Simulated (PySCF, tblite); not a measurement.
# C₄H₁₅Al₂NO₂: geometry, infrared bands and NMR shifts

Wanted: the infrared bands and NMR shifts of C₄H₁₅Al₂NO₂ (`C[N](C)[AlH-]1[O+](C)[AlH2-][O+]1C`), by calculation.

The runs use tblite 0.8.0 and PySCF 2.14.0, with density-fitted response routines of our own; the level of theory stands in each step. All values are computed, except where a source is named. Atoms are numbered from 0 throughout.

### Step 1. The starting structure

24 atoms, charge 0, multiplicity 1; geometry from: force field or distance geometry start.

Bonds of the start (Å): C0–N1 1.48, N1–C2 1.47, N1–Al3 1.93, Al3–O4 1.85, O4–C5 1.42, O4–Al6 1.85, Al6–O7 1.85, O7–C8 1.42, O7–Al3 1.86, C0–H9 1.12, C0–H10 1.12, C0–H11 1.10, C2–H12 1.10, C2–H13 1.11, C2–H14 1.11, Al3–H15 1.58, C5–H16 1.11, C5–H17 1.11, C5–H18 1.11, Al6–H19 1.59, Al6–H20 1.60, C8–H21 1.12, C8–H22 1.12, C8–H23 1.11.

### Step 2. Relaxing the molecule with GFN2-xTB

The job: settings as JSON, then the geometry in Å.

```
{"job": {"kind": "relax", "xc": "GFN2-xTB", "basis": "xTB"}, "charge": 0, "multiplicity": 1}
C      2.003800    -0.869900     1.413300
N      1.789300    -0.949900    -0.046400
C      2.800800    -0.138300    -0.730100
Al     0.010100    -0.360800    -0.520900
O     -0.265000     1.383500     0.029800
C     -0.897700     2.114900    -1.014200
Al    -1.535300     0.647300     1.148000
O     -1.250000    -1.106600     0.623100
C     -2.357100    -1.580000    -0.127500
H      1.880300     0.178300     1.781400
H      1.258200    -1.516200     1.938700
H      3.004500    -1.239900     1.684200
H      3.810600    -0.492300    -0.484100
H      2.712500     0.936900    -0.448500
H      2.657900    -0.219300    -1.831200
H     -0.316200    -0.606400    -2.047300
H     -1.755200     1.602500    -1.495300
H     -1.254800     3.080700    -0.608300
H     -0.145600     2.359100    -1.792300
H     -3.008900     1.151300     0.813400
H     -1.121600     0.849800     2.683900
H     -2.739200    -0.867100    -0.907100
H     -3.195400    -1.799300     0.575100
H     -2.097800    -2.538500    -0.630100
```

The run is started by

```console
$ OMP_NUM_THREADS=1 python probes_run.py task.json out
```

One launch serves the whole session: the jobs run in the order shown.

The log of the run:

```text
step      E/eV     max force
  0    -803.72911    3.775
  1    -804.12280    2.260
  2    -804.38974    0.881
  3    -804.43982    0.760
  4    -804.52171    0.467
  5    -804.54877    0.421
  6    -804.58814    0.436
  7    -804.61349    0.481
  8    -804.65379    0.576
  9    -804.68745    0.515
 10    -804.71892    0.335
 11    -804.74564    0.398
 12    -804.77853    0.430
 13    -804.82888    0.606
 14    -804.89852    0.718
 15    -804.96207    0.602
 16    -805.01262    0.457
 17    -805.05360    0.363
 18    -805.08298    0.344
 19    -805.11171    0.352
 20    -805.13912    0.421
 21    -805.16093    0.302
 22    -805.17848    0.307
 23    -805.19273    0.256
 24    -805.21401    0.290
 25    -805.23186    0.305
 26    -805.24789    0.298
 27    -805.26440    0.336
 28    -805.28236    0.325
 29    -805.29896    0.309
 30    -805.31427    0.253
 31    -805.32963    0.252
 32    -805.34504    0.249
 33    -805.35917    0.331
 34    -805.37343    0.254
 35    -805.38629    0.204
 36    -805.39711    0.230
 37    -805.41791    0.453
 38    -805.44340    0.614
 39    -805.47225    0.525
 40    -805.49307    0.272
 41    -805.50442    0.289
 42    -805.51154    0.312
 43    -805.52000    0.216
 44    -805.53173    0.181
 45    -805.54254    0.274
 46    -805.55793    0.279
 47    -805.57359    0.288
 48    -805.58948    0.287
 49    -805.60593    0.320
 50    -805.62412    0.338
 51    -805.64161    0.336
 52    -805.65766    0.306
 53    -805.67174    0.208
 54    -805.68244    0.219
 55    -805.69016    0.297
 56    -805.69861    0.240
 57    -805.70726    0.150
 58    -805.71333    0.175
 59    -805.72295    0.205
 60    -805.73353    0.232
 61    -805.74711    0.264
 62    -805.76092    0.290
 63    -805.77030    0.245
 64    -805.77801    0.302
 65    -805.78552    0.197
 66    -805.79081    0.118
 67    -805.79422    0.109
 68    -805.79631    0.076
 69    -805.79767    0.070
 70    -805.79897    0.094
 71    -805.80103    0.123
 72    -805.80421    0.129
 73    -805.80800    0.114
 74    -805.81161    0.132
 75    -805.81489    0.117
 76    -805.81825    0.106
 77    -805.82130    0.097
 78    -805.82340    0.099
 79    -805.82480    0.083
 80    -805.82589    0.069
 81    -805.82685    0.082
 82    -805.82769    0.077
 83    -805.82854    0.064
 84    -805.82966    0.072
 85    -805.83113    0.086
 86    -805.83279    0.097
 87    -805.83432    0.087
 88    -805.83558    0.104
 89    -805.83674    0.109
 90    -805.83788    0.071
 91    -805.83900    0.094
 92    -805.84019    0.073
 93    -805.84162    0.064
 94    -805.84306    0.075
 95    -805.84414    0.067
 96    -805.84485    0.053
 97    -805.84540    0.061
 98    -805.84600    0.064
 99    -805.84669    0.078
100    -805.84745    0.084
101    -805.84826    0.069
102    -805.84909    0.058
103    -805.84988    0.060
104    -805.85063    0.061
105    -805.85130    0.051
106    -805.85185    0.053
107    -805.85232    0.049
108    -805.85280    0.050
109    -805.85334    0.047
110    -805.85389    0.039
111    -805.85435    0.039
112    -805.85468    0.043
113    -805.85499    0.039
114    -805.85535    0.035
115    -805.85579    0.037
116    -805.85619    0.037
117    -805.85648    0.032
118    -805.85667    0.031
119    -805.85684    0.028
120    -805.85703    0.029
121    -805.85724    0.031
122    -805.85739    0.028
123    -805.85757    0.030
124    -805.85778    0.035
125    -805.85805    0.043
126    -805.85833    0.039
127    -805.85857    0.033
128    -805.85876    0.027
129    -805.85897    0.033
130    -805.85923    0.044
131    -805.85952    0.041
132    -805.85977    0.027
133    -805.85995    0.021
134    -805.86009    0.025
135    -805.86021    0.025
136    -805.86033    0.023
137    -805.86044    0.020
138    -805.86056    0.022
139    -805.86070    0.023
140    -805.86086    0.027
141    -805.86102    0.025
142    -805.86114    0.016
143    -805.86123    0.018
144    -805.86130    0.019
145    -805.86136    0.018
146    -805.86143    0.020
147    -805.86153    0.026
148    -805.86170    0.031
149    -805.86195    0.039
150    -805.86229    0.042
151    -805.86261    0.038
152    -805.86286    0.040
153    -805.86307    0.031
154    -805.86320    0.021
155    -805.86329    0.018
156    -805.86336    0.017
157    -805.86347    0.018
158    -805.86356    0.020
159    -805.86369    0.022
160    -805.86380    0.023
161    -805.86390    0.019
162    -805.86400    0.020
163    -805.86412    0.032
164    -805.86428    0.040
165    -805.86451    0.040
166    -805.86479    0.047
167    -805.86515    0.051
168    -805.86559    0.044
169    -805.86618    0.048
170    -805.86700    0.063
171    -805.86804    0.084
172    -805.86850    0.107
173    -805.86952    0.048
174    -805.86993    0.042
175    -805.87041    0.039
176    -805.87059    0.037
177    -805.87083    0.025
178    -805.87094    0.037
179    -805.87110    0.025
180    -805.87130    0.033
181    -805.87158    0.041
182    -805.87192    0.047
183    -805.87226    0.051
184    -805.87260    0.055
185    -805.87288    0.045
186    -805.87313    0.031
187    -805.87327    0.020
188    -805.87336    0.022
189    -805.87345    0.019
190    -805.87353    0.017
191    -805.87364    0.022
192    -805.87377    0.025
193    -805.87394    0.038
194    -805.87414    0.038
195    -805.87437    0.040
196    -805.87460    0.041
197    -805.87487    0.037
198    -805.87519    0.033
199    -805.87549    0.032
200    -805.87571    0.032
201    -805.87587    0.031
202    -805.87599    0.023
203    -805.87607    0.019
204    -805.87612    0.014
205    -805.87617    0.018
206    -805.87621    0.021
207    -805.87625    0.017
208    -805.87628    0.014
209    -805.87631    0.012
210    -805.87634    0.012
211    -805.87637    0.010
212    -805.87640    0.009
```

Hardware: 1 thread of Arm Neoverse N1, shared host.

Along the way: (not every step is listed)

```
step  energy from step 0 (eV)  largest force (eV/Å)
   0                   0.0000                3.7753
   1                  -0.3937                2.2600
   2                  -0.6606                0.8808
   3                  -0.7107                0.7601
   4                  -0.7926                0.4674
   5                  -0.8197                0.4211
   6                  -0.8590                0.4364
   7                  -0.8844                0.4814
   8                  -0.9247                0.5757
  27                  -1.5353                0.3363
  46                  -1.8288                0.2791
  65                  -2.0564                0.1965
  84                  -2.1005                0.0725
 103                  -2.1208                0.0601
 122                  -2.1283                0.0284
 141                  -2.1319                0.0253
 160                  -2.1347                0.0226
 179                  -2.1420                0.0247
 198                  -2.1461                0.0331
 207                  -2.1471                0.0171
 208                  -2.1472                0.0143
 209                  -2.1472                0.0119
 210                  -2.1472                0.0119
 211                  -2.1473                0.0103
 212                  -2.1473                0.0094
```

Close pairs (by a distance rule), those that changed most:

```
   bond  before (Å)  after (Å)  change (Å)
Al3–Al6       2.488      2.754      +0.266
 N1–Al3       1.933      1.798      -0.135
Al6–H20       1.603      1.549      -0.055
Al3–H15       1.580      1.527      -0.053
Al6–H19       1.593      1.543      -0.050
 Al6–O7       1.853      1.817      -0.036
 C8–H21       1.123      1.091      -0.032
  C0–N1       1.478      1.451      -0.026
```

The final coordinates are the input of the step that follows.

### Step 3. Vibrational analysis with GFN2-xTB

The job: settings as JSON, then the geometry in Å.

```
{"job": {"kind": "ir", "xc": "GFN2-xTB", "basis": "xTB"}, "charge": 0, "multiplicity": 1}
C      1.846132    -0.379615     1.331623
N      1.465034    -0.409442    -0.068429
C      2.548990    -0.789799    -0.943404
Al    -0.119891    -0.060024    -0.842545
O     -0.953411     1.497703    -0.287904
C     -0.530752     2.834620    -0.489939
Al    -2.336235     0.710690     0.598581
O     -1.551365    -0.832005     0.046470
C     -1.784406    -2.215294     0.241010
H      2.656608     0.338930     1.509658
H      0.975614    -0.084582     1.921610
H      2.187965    -1.365585     1.672319
H      2.918525    -1.798324    -0.720407
H      3.395930    -0.096665    -0.870346
H      2.173854    -0.775566    -1.967585
H     -0.301364    -0.220449    -2.350125
H     -1.120285     3.300388    -1.281230
H     -0.659353     3.406249     0.430496
H      0.523415     2.842259    -0.777277
H     -3.667182     0.952440    -0.143688
H     -2.152912     0.892548     2.125581
H     -2.477256    -2.590801    -0.513639
H     -2.211609    -2.383413     1.231060
H     -0.837779    -2.754499     0.155666
```

The log of the run:

```text
mode    cm-1     km/mol
  1     -27.7      0.14
  2      35.6      0.08
  3      44.2      0.65
  4      52.8      0.93
  5      60.6      0.17
  6      84.8      2.52
  7     117.2      5.65
  8     155.1      0.27
  9     174.8      0.11
 10     192.1      1.22
 11     224.9      1.77
 12     232.9      5.56
 13     262.9      1.08
 14     278.8      4.62
 15     284.8      5.37
 16     341.0      7.27
 17     346.4      0.52
 18     384.8      2.26
 19     403.4      0.17
 20     445.8     18.46
 21     456.3     71.63
 22     514.4    202.71
 23     545.2     43.29
 24     589.9     18.06
 25     658.0    673.29
 26     694.6    442.39
 27     797.3    357.04
 28     987.6     85.61
 29    1045.8      0.73
 30    1068.0    291.95
 31    1093.1      0.26
 32    1093.3      0.67
 33    1129.1      3.15
 34    1137.9      0.08
 35    1139.6      3.03
 36    1140.7      1.16
 37    1140.8      0.20
 38    1185.6     46.44
 39    1263.3     38.93
 40    1402.8      1.07
 41    1410.0      0.43
 42    1410.7      0.37
 43    1412.3      2.02
 44    1468.5      2.48
 45    1473.3      7.98
 46    1473.4      0.95
 47    1479.2      4.27
 48    1479.6      3.71
 49    1482.3      2.52
 50    1502.5      8.75
 51    1514.1      1.52
 52    1761.1    304.41
 53    1792.9    267.58
 54    1869.6    260.66
 55    2869.1    108.06
 56    2870.2     40.67
 57    2899.5     31.26
 58    2908.2    166.22
 59    2960.9     47.63
 60    2962.4      6.08
 61    2963.7      6.57
 62    2978.5     21.87
 63    2979.5     20.02
 64    2980.7     41.01
 65    2984.6     13.85
 66    2986.0     23.15
```

Hardware: 1 thread of Arm Neoverse N1, shared host.

Which atoms move in the most intense modes:

```
cm⁻¹  km/mol                               atoms
 514   202.7          O7 29 %, O4 26 %, Al6 24 %
 658   673.3        H20 34 %, H19 33 %, Al6 13 %
 695   442.4                  H15 46 %, Al3 33 %
 797   357.0                  H20 46 %, H19 44 %
1068   291.9  O4 27 %, O7 25 %, C5 24 %, C8 22 %
1761   304.4                            H20 96 %
1793   267.6                            H19 96 %
1870   260.7                            H15 96 %
```

### Step 4. Shielding tensors: PBE0/pcSseg-1

The job, as its differences from that of step 3:

```diff
@@ -1,2 +1,2 @@
-{"job": {"kind": "ir", "xc": "GFN2-xTB", "basis": "xTB"}, "charge": 0, "multiplicity": 1}
+{"job": {"kind": "nmr", "xc": "PBE0", "basis": "pcSseg-1"}, "charge": 0, "multiplicity": 1}
 C      1.846132    -0.379615     1.331623
```

Method: GIAO PBE0/pcSseg-1 NMR shielding, non-relativistic, gas phase.

The log of the run:

```text
coarse grid: 20128 points
cycle   1  E = -850.7393019347  dE =  7.695e-01  |g| = 8.808e-01  |ddm| = 4.193e+00
cycle   2  E = -850.5641109637  dE =  1.752e-01  |g| = 1.310e+00  |ddm| = 1.718e+00
cycle   3  E = -850.8836427147  dE = -3.195e-01  |g| = 8.274e-02  |ddm| = 1.176e+00
cycle   4  E = -850.8848229122  dE = -1.180e-03  |g| = 3.105e-02  |ddm| = 7.356e-02
cycle   5  E = -850.8850289776  dE = -2.061e-04  |g| = 8.181e-03  |ddm| = 2.438e-02
cycle   6  E = -850.8850428786  dE = -1.390e-05  |g| = 1.517e-03  |ddm| = 6.086e-03
cycle   7  E = -850.8850432337  dE = -3.551e-07  |g| = 7.494e-04  |ddm| = 1.741e-03
final grid: 182600 points
cycle   8  E = -850.9531168516  dE = -2.806e-05  |g| = 1.378e-02  |ddm| = 2.578e-02
cycle   9  E = -850.9530817315  dE =  3.512e-05  |g| = 1.945e-02  |ddm| = 2.076e-02
cycle  10  E = -850.9531538629  dE = -7.213e-05  |g| = 1.914e-03  |ddm| = 1.331e-02
cycle  11  E = -850.9531546488  dE = -7.859e-07  |g| = 2.135e-04  |ddm| = 1.610e-03
cycle  12  E = -850.9531546576  dE = -8.830e-09  |g| = 7.950e-05  |ddm| = 2.939e-04
cycle  13  E = -850.9531546587  dE = -1.095e-09  |g| = 3.818e-05  |ddm| = 1.069e-04
cycle  14  E = -850.9531546590  dE = -2.988e-10  |g| = 4.386e-06  |ddm| = 2.902e-05
converged SCF energy = -850.9531546590

GIAO shielding tensors (ppm)
atom      isotropic    diamagn.    paramagn.     s11        s22        s33       span
  0 C      144.864     246.647    -101.783    118.107    133.929    182.557     64.450
  1 N      227.220     330.516    -103.296    183.921    229.711    268.028     84.106
  2 C      145.602     243.547     -97.944    117.580    136.507    182.720     65.139
  3 Al     454.796     801.295    -346.499    417.018    424.304    523.066    106.048
  4 O      325.276     408.108     -82.831    296.068    310.394    369.367     73.299
  5 C      135.021     239.862    -104.842    103.894    114.476    186.692     82.798
  6 Al     425.963     798.361    -372.398    372.266    400.744    504.879    132.612
  7 O      327.109     407.978     -80.868    299.321    311.388    370.619     71.298
  8 C      134.999     240.335    -105.336    103.868    114.474    186.655     82.787
  9 H       29.111      30.634      -1.522     24.652     26.751     35.931     11.279
 10 H       28.394      33.421      -5.027     23.222     28.551     33.408     10.186
 11 H       29.112      30.614      -1.502     24.652     26.810     35.875     11.223
 12 H       29.172      28.905       0.267     24.080     27.146     36.290     12.211
 13 H       29.199      28.935       0.264     24.179     27.147     36.270     12.091
 14 H       28.265      30.458      -2.193     23.298     27.526     33.970     10.672
 15 H       28.108      33.686      -5.578     24.744     25.880     33.701      8.958
 16 H       27.871      27.755       0.117     23.228     25.254     35.131     11.903
 17 H       27.886      28.628      -0.742     23.705     25.200     34.753     11.048
 18 H       27.831      30.037      -2.206     22.905     26.766     33.824     10.919
 19 H       27.674      31.185      -3.511     24.496     24.878     33.650      9.154
 20 H       27.622      32.232      -4.610     24.603     25.463     32.799      8.196
 21 H       27.886      28.001      -0.115     23.279     25.236     35.144     11.866
 22 H       27.886      28.660      -0.774     23.726     25.202     34.731     11.006
 23 H       27.803      30.290      -2.487     22.742     27.029     33.637     10.895
```

It took 1.9 min on 1 thread of Arm Neoverse N1, shared host; peak memory 1.1 GiB.

Shifts follow as δ = σ(reference) − σ, with reference shieldings (ppm) from runs at the same level and on the same kind of geometry: 1H TMS 31.72, 13C TMS 186.9, 15N NH3 267.7, 17O H2O 336.1, 27Al AlH4- 490.0. The references are single molecules in the gas phase, so shifts against H2O, NH3, PH3, H3PO4 or CFCl3 are not on the usual liquid scales and can be off by tens of ppm. Shifts against hydride references such as AlH4− lie on their own scale. Atoms listed in one row are averaged.

```
                       atoms                              environment  σ (ppm)  δ (ppm)
                      C5, C8                methyl carbon bonded to O    135.0     51.9
                      C0, C2                methyl carbon bonded to N    145.2     41.7
                         H20                                             27.62     4.10
                         H19                                             27.67     4.04
H16, H17, H18, H21, H22, H23  hydrogen on a methyl carbon bonded to O    27.86     3.86
                         H15                                             28.11     3.61
 H9, H10, H11, H12, H13, H14  hydrogen on a methyl carbon bonded to N    28.88     2.84
                          N1               nitrogen bonded to 2 C, Al    227.2     40.5
                         Al6                                             426.0     64.0
                         Al3                                             454.8     35.2
                      O4, O7           donor oxygen of a Lewis adduct    326.2      9.9
```

The run also stored atomic charges by several schemes (e):

```
 atoms  Mulliken    IAO  Hirshfeld  ESP fit
C0, C2     -0.07  -0.29      -0.08    -0.32
    N1     -0.89  -0.54      -0.24    -0.17
   Al3      1.20   0.98       0.46     0.68
O4, O7     -0.87  -0.64      -0.21    -0.36
C5, C8      0.03  -0.19      -0.01    -0.15
   Al6      0.96   0.85       0.42     0.85
```

Mayer bond orders: C0–N1 0.97, N1–C2 0.98, N1–Al3 0.87, Al3–O4 0.42, O4–C5 0.85, O4–Al6 0.46, Al6–O7 0.47, O7–C8 0.85, O7–Al3 0.41.

Ring of atoms Al3, O4, Al6, O7: NICS(0) -8.6, NICS(1) -2.6, NICS(1)zz -1.8 ppm (means of both faces).

### Step 5. Results

| quantity | value |
| --- | --- |
| strongest single infrared mode (GFN2-xTB) | 658 cm⁻¹, 673 km/mol |
| zero-point energy (GFN2-xTB) | 114.5 kcal/mol |
| 13C shifts against TMS (PBE0/pcSseg-1, means over atoms taken as alike) | 51.9, 41.7 ppm |
| 1H shifts against TMS (PBE0/pcSseg-1, means over atoms taken as alike) | 4.10, 4.04, 3.86, 3.61, 2.84 ppm |
| 15N shifts against NH3 (PBE0/pcSseg-1) | 40.5 ppm |
| 27Al shifts against AlH4- (PBE0/pcSseg-1) | 64.0, 35.2 ppm |
| 17O shifts against H2O (PBE0/pcSseg-1, means over atoms taken as alike) | 9.9 ppm |

**Reading.** The optimisation took 212 steps and gained 2.147 eV; among the close pairs (by a distance rule), Al3–Al6 changed most, from 2.488 to 2.754 Å. The lowest mode is imaginary (28i cm⁻¹), so the xTB geometry is not a minimum. The strongest single mode, at 658 cm⁻¹, is carried by H20, H19, Al6. Unscaled tight-binding wavenumbers are off by several per cent, some by more. Its intensities can rank the bands wrongly. At PBE0/pcSseg-1: The widest tensor belongs to Al6: span 133 ppm, with a paramagnetic part of -372 ppm.
